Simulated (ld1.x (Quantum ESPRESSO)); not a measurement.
# An ultrasoft potential for Ac, from input to tests

Do these settings give a usable potential? It is generated, then checked for transferability, scattering, ghosts and hardness.

The numbers are computed with ld1.x (Quantum ESPRESSO) 7.5 (PBE, scalar-relativistic, spin-unpolarised reference atom).

### 1 Settings

The settings as typed:

```
element                 : actinium (Ac, Z = 89)
type                    : ultrasoft
frozen core             : [Xe] 4f14 5d10
valence charge          : 11
reference configuration : 6s2 6p6 6d1 7s2 7p0
partial waves           : 6s (bound): rcut 2.40, rcutus 2.95 bohr; 7s (bound): rcut 2.40, rcutus 2.95 bohr; 6p (bound): rcut 2.55, rcutus 3.05 bohr; 7p (bound, empty): rcut 2.55, rcutus 3.05 bohr; 6d (bound): rcut 2.40, rcutus 2.75 bohr; 6d channel at 0.15 Ry: rcut 2.40, rcutus 2.75 bohr; 5f channel at -0.15 Ry: rcut 2.80, rcutus 3.00 bohr; 5f channel at 1.2 Ry: rcut 2.80, rcutus 3.00 bohr
local potential         : all-electron potential smoothed inside 2.65 bohr (lloc = -1)
core correction         : a·sin(br)/r model core, default radius (core density twice the valence density)
augmentation charge     : built from norm-conserving waves at rcut, not smoothed further
```

An earlier all-electron run gives the scale for the radii.

All-electron outer shells of the reference configuration (PBE, scalar-relativistic, ld1.x):

| shell | level (eV) | outermost node (bohr) | outermost maximum (bohr) |
| --- | --- | --- | --- |
| 5p | -175.13 | 0.43 | 0.75 |
| 5d | -80.13 | 0.45 | 0.86 |
| 6s | -40.59 | 0.84 | 1.45 |
| 6p | -20.12 | 0.95 | 1.75 |
| 7s | -3.94 | 1.90 | 3.76 |
| 6d | -2.25 | 1.17 | 2.65 |
| 7p | -1.18 | 2.40 | 5.20 |

### 2 Generation

The input, Ac.in:

```
 &input
   title='Ac', zed=89., rel=1, dft='PBE', iswitch=3,
   config='[Rn] 5f-2 6d1 7s2 7p0',
   nld=4, rlderiv=3.30, eminld=-5.0, emaxld=5.0, deld=0.02
 /
 &inputp
   pseudotype=3, tm=.true., lloc=-1, rcloc=2.65,
   nlcc=.true.,
   file_pseudopw='Ac.UPF', file_wfcaegen='ae.wfc', file_wfcncgen='nc.wfc', file_beta='beta', file_chi='chi', file_wfcusgen='us.wfc'
 /
8
6S  1  0   2.00   0.00  2.40  2.95  0.0
7S  2  0   2.00   0.00  2.40  2.95  0.0
6P  2  1   6.00   0.00  2.55  3.05  0.0
7P  3  1   0.00   0.00  2.55  3.05  0.0
6D  3  2   1.00   0.00  2.40  2.75  0.0
6D  3  2   0.00   0.15  2.40  2.75  0.0
5F  4  3  -2.00  -0.15  2.80  3.00  0.0
5F  4  3  -2.00   1.20  2.80  3.00  0.0
 &test
   configts(1)='6s2 6p6 6d1 7s2 7p0'
 /
```

Launch:

```sh
$ ld1.x < Ac.in > Ac.out
```

Output in Ac.out (without the banner and most projector matrices):

```text
     Program LD1 v.7.5
     --------------------------- All-electron run ----------------------------

     Ac
     scalar relativistic calculation

     atomic number is 89.00
     dft =PBE   lsd =0 sic =0 latt =0  beta=0.20 tr2=1.0E-14
     Exchange-correlation= PBE
                           (   1   4   3   4   0   0   0)
     mesh =1289 r(mesh) = 100.62127 a.u. xmin = -7.00 dx = 0.01250
     1 Ry =  13.60569312 eV, c = 137.03599908

     n l     nl                  e(Ry)          e(Ha)          e(eV)
     1 0     1S 1( 2.00)     -7873.5173     -3936.7586   -107124.6601
     2 0     2S 1( 2.00)     -1453.4931      -726.7466    -19775.7817
     2 1     2P 1( 6.00)     -1219.9261      -609.9631    -16597.9405
     3 0     3S 1( 2.00)      -362.4540      -181.2270     -4931.4373
     3 1     3P 1( 6.00)      -297.0770      -148.5385     -4041.9378
     4 0     4S 1( 2.00)       -90.0625       -45.0313     -1225.3629
     4 1     4P 1( 6.00)       -68.6904       -34.3452      -934.5801
     3 2     3D 1(10.00)      -237.6221      -118.8111     -3233.0140
     5 0     5S 1( 2.00)       -19.3143        -9.6571      -262.7838
     5 1     5P 1( 6.00)       -12.8720        -6.4360      -175.1327
     4 2     4D 1(10.00)       -46.2487       -23.1244      -629.2460
     6 0     6S 1( 2.00)        -2.9832        -1.4916       -40.5879
     5 2     5D 1(10.00)        -5.8894        -2.9447       -80.1288
     4 3     4F 1(14.00)       -22.1056       -11.0528      -300.7615
     6 1     6P 1( 6.00)        -1.4789        -0.7394       -20.1211
     6 2     6D 1( 1.00)        -0.1655        -0.0828        -2.2521
     7 0     7S 1( 2.00)        -0.2899        -0.1450        -3.9448
     7 1     7P 1( 0.00)        -0.0870        -0.0435        -1.1843

     final scf error:  8.0E-15 reached in  30 iterations

     Etot =  -51407.762214 Ry,  -25703.881107 Ha, -699438.236825 eV

     Ekin =   59735.427838 Ry,   29867.713919 Ha,  812741.899736 eV
     Encl = -129524.662602 Ry,  -64762.331301 Ha,-1762272.811218 eV
     Eh   =   19271.067127 Ry,    9635.533563 Ha,  262196.225477 eV
     Exc  =    -889.594577 Ry,    -444.797289 Ha,  -12103.550820 eV

     normalization and overlap integrals

     s(1S/1S) =  1.000000  <r> =   0.0143  <r2> =    0.0003  r(max) =   0.0086
     s(2S/2S) =  1.000000  <r> =   0.0602  <r2> =    0.0043  r(max) =   0.0510
     s(2P/2P) =  1.000000  <r> =   0.0556  <r2> =    0.0038  r(max) =   0.0428
     s(3S/3S) =  1.000000  <r> =   0.1552  <r2> =    0.0276  r(max) =   0.1439
     s(3P/3P) =  1.000000  <r> =   0.1588  <r2> =    0.0293  r(max) =   0.1457
     s(4S/4S) =  1.000000  <r> =   0.3376  <r2> =    0.1286  r(max) =   0.3203
     s(4P/4P) =  1.000000  <r> =   0.3625  <r2> =    0.1492  r(max) =   0.3409
     s(3D/3D) =  1.000000  <r> =   0.1442  <r2> =    0.0243  r(max) =   0.1193
     s(5S/5S) =  1.000000  <r> =   0.7140  <r2> =    0.5696  r(max) =   0.6780
     s(5P/5P) =  1.000000  <r> =   0.8047  <r2> =    0.7266  r(max) =   0.7493
     s(4D/4D) =  1.000000  <r> =   0.3773  <r2> =    0.1639  r(max) =   0.3452
     s(6S/6S) =  1.000000  <r> =   1.5994  <r2> =    2.8576  r(max) =   1.4533
     s(5D/5D) =  1.000000  <r> =   0.9607  <r2> =    1.0495  r(max) =   0.8597
     s(4F/4F) =  1.000000  <r> =   0.3787  <r2> =    0.1688  r(max) =   0.3009
     s(6P/6P) =  1.000000  <r> =   1.9756  <r2> =    4.3956  r(max) =   1.7531
     s(6D/6D) =  1.000000  <r> =   3.5567  <r2> =   15.1206  r(max) =   2.6482
     s(7S/7S) =  1.000000  <r> =   4.3386  <r2> =   21.2421  r(max) =   3.7579
     s(7P/7P) =  1.000000  <r> =   6.3304  <r2> =   45.8454  r(max) =   5.2011

     ------------------------ End of All-electron run ------------------------

     --------------------- Generating US pseudopotential ---------------------

      Generating local potential from pseudized AE potential:
      Matching radius rcloc =   2.6500

      Local pseudo, rcloc= 2.681 Estimated cut-off energy=     3.50 Ry

      Computing core charge for nlcc:

       r > 1.30 : true rho core
       r < 1.30 : rho core = a sin(br)/r    a=  13.29  b=   2.08

      Integrated core pseudo-charge :  10.60

      Wfc   6S  rcut= 2.426  Using Troullier-Martins method
      Wfc-us  6S rcutus= 2.963  Estimated cut-off energy=     6.61 Ry

      Wfc   7S  rcut= 2.426  Using Troullier-Martins method
      Wfc-us  7S rcutus= 2.963  Estimated cut-off energy=    13.41 Ry

      Wfc   6P  rcut= 2.551  Using Troullier-Martins method
      Wfc-us  6P rcutus= 3.038  Estimated cut-off energy=     9.29 Ry

      Wfc   7P  rcut= 2.551  Using Troullier-Martins method
      Wfc-us  7P rcutus= 3.038  Estimated cut-off energy=    17.02 Ry

      Wfc   6D  rcut= 2.426  Using Troullier-Martins method
      Wfc-us  6D rcutus= 2.749  Estimated cut-off energy=    14.72 Ry

      Wfc   6D  rcut= 2.426  Using Troullier-Martins method
      Wfc-us  6D rcutus= 2.749  Estimated cut-off energy=    15.33 Ry

      Wfc   5F  rcut= 2.819  Using Troullier-Martins method
      Wfc-us  5F rcutus= 2.963  Estimated cut-off energy=    17.11 Ry

      Wfc   5F  rcut= 2.819  Using Troullier-Martins method
      Wfc-us  5F rcutus= 2.963  Estimated cut-off energy=    16.05 Ry

     ------------------- End of pseudopotential generation -------------------

     [... the all-electron block is printed once more ...]


     Computing logarithmic derivative in   3.29575

       Warning: n=1, l=0 expected 0 nodes, found 1
       Setting wfc to zero for this iteration
       (This warning will only be printed once per wavefunction)

     Computing logarithmic derivative in   3.29575
     Computing the partial wave expansion
     R is outside the sphere for l=    0 j= 0.00
     R is outside the sphere for l=    0 j= 0.00
     R is outside the sphere for l=    1 j= 0.00
     R is outside the sphere for l=    1 j= 0.00
     R is outside the sphere for l=    2 j= 0.00
     R is outside the sphere for l=    2 j= 0.00
     R is outside the sphere for l=    3 j= 0.00
     R is outside the sphere for l=    3 j= 0.00

     ---------------------- Testing the pseudopotential ----------------------

     Ac
     scalar relativistic calculation

     atomic number is 89.00   valence charge is 11.00
     dft =PBE   lsd =0 sic =0 latt =0  beta=0.20 tr2=1.0E-14
     mesh =1289 r(mesh) = 100.62127 xmin = -7.00 dx = 0.01250

     n l     nl             e AE (Ry)        e PS (Ry)    De AE-PS (Ry)
     1 0     6S   1( 2.00)       -2.98315       -3.11499        0.13184  !
     2 1     6P   1( 6.00)       -1.47887       -1.58704        0.10817  !
     3 2     6D   1( 1.00)       -0.16552       -0.23075        0.06522  !
     2 0     7S   1( 2.00)       -0.28994       -0.24939       -0.04055  !
     3 1     7P   1( 0.00)       -0.08705       -0.09605        0.00900  !

     eps = 8.1E-15  iter = 22

     Etot =  -51407.762214 Ry,  -25703.881107 Ha, -699438.236825 eV
     Etotps =   -76.441626 Ry,     -38.220813 Ha,   -1040.041299 eV

     Ekin =      13.038801 Ry,       6.519400 Ha,     177.401924 eV
     Encl =    -111.297191 Ry,     -55.648595 Ha,   -1514.275422 eV
     Ehrt =      44.928446 Ry,      22.464223 Ha,     611.282654 eV
     Ecxc =     -26.449987 Ry,     -13.224994 Ha,    -359.870406 eV
     (Ecc =     -16.662999 Ry,      -8.331500 Ha,    -226.711656 eV)
     Epseu=       3.338305 Ry,       1.669152 Ha,      45.419951 eV

     ---------------------- End of pseudopotential test ----------------------
```

Wall time 6.9 s (1 thread of Intel Xeon Platinum 8488C, shared host). (Generation and the later configuration tests together.)

All-electron and pseudo partial waves u(r) = r·R(r), from the program's wave files:

| r (bohr) | 6d AE | 6d PS |
| --- | --- | --- |
| 0.152 | -0.0229 | 0.0008 |
| 0.305 | 0.1529 | 0.0064 |
| 0.458 | -0.0271 | 0.0210 |
| 0.610 | -0.2037 | 0.0469 |
| 0.762 | -0.2527 | 0.0853 |
| 0.915 | -0.1969 | 0.1354 |
| 1.068 | -0.0858 | 0.1946 |
| 1.220 | 0.0415 | 0.2584 |
| 1.372 | 0.1645 | 0.3230 |
| 1.525 | 0.2735 | 0.3844 |
| 1.678 | 0.3637 | 0.4387 |
| 1.830 | 0.4341 | 0.4832 |
| 1.982 | 0.4871 | 0.5174 |
| 2.135 | 0.5248 | 0.5419 |
| 2.288 | 0.5495 | 0.5576 |
| 2.440 | 0.5636 | 0.5664 |
| 2.592 | 0.5695 | 0.5699 |
| 2.745 | 0.5689 | 0.5689 |
| 2.898 | 0.5633 | 0.5633 |
| 3.050 | 0.5540 | 0.5540 |
| 3.202 | 0.5420 | 0.5420 |
| 3.355 | 0.5279 | 0.5279 |
| 3.508 | 0.5124 | 0.5124 |
| 3.660 | 0.4959 | 0.4959 |
| 3.812 | 0.4787 | 0.4787 |
| 3.965 | 0.4609 | 0.4609 |

(Part 1 of 2 ends here.)
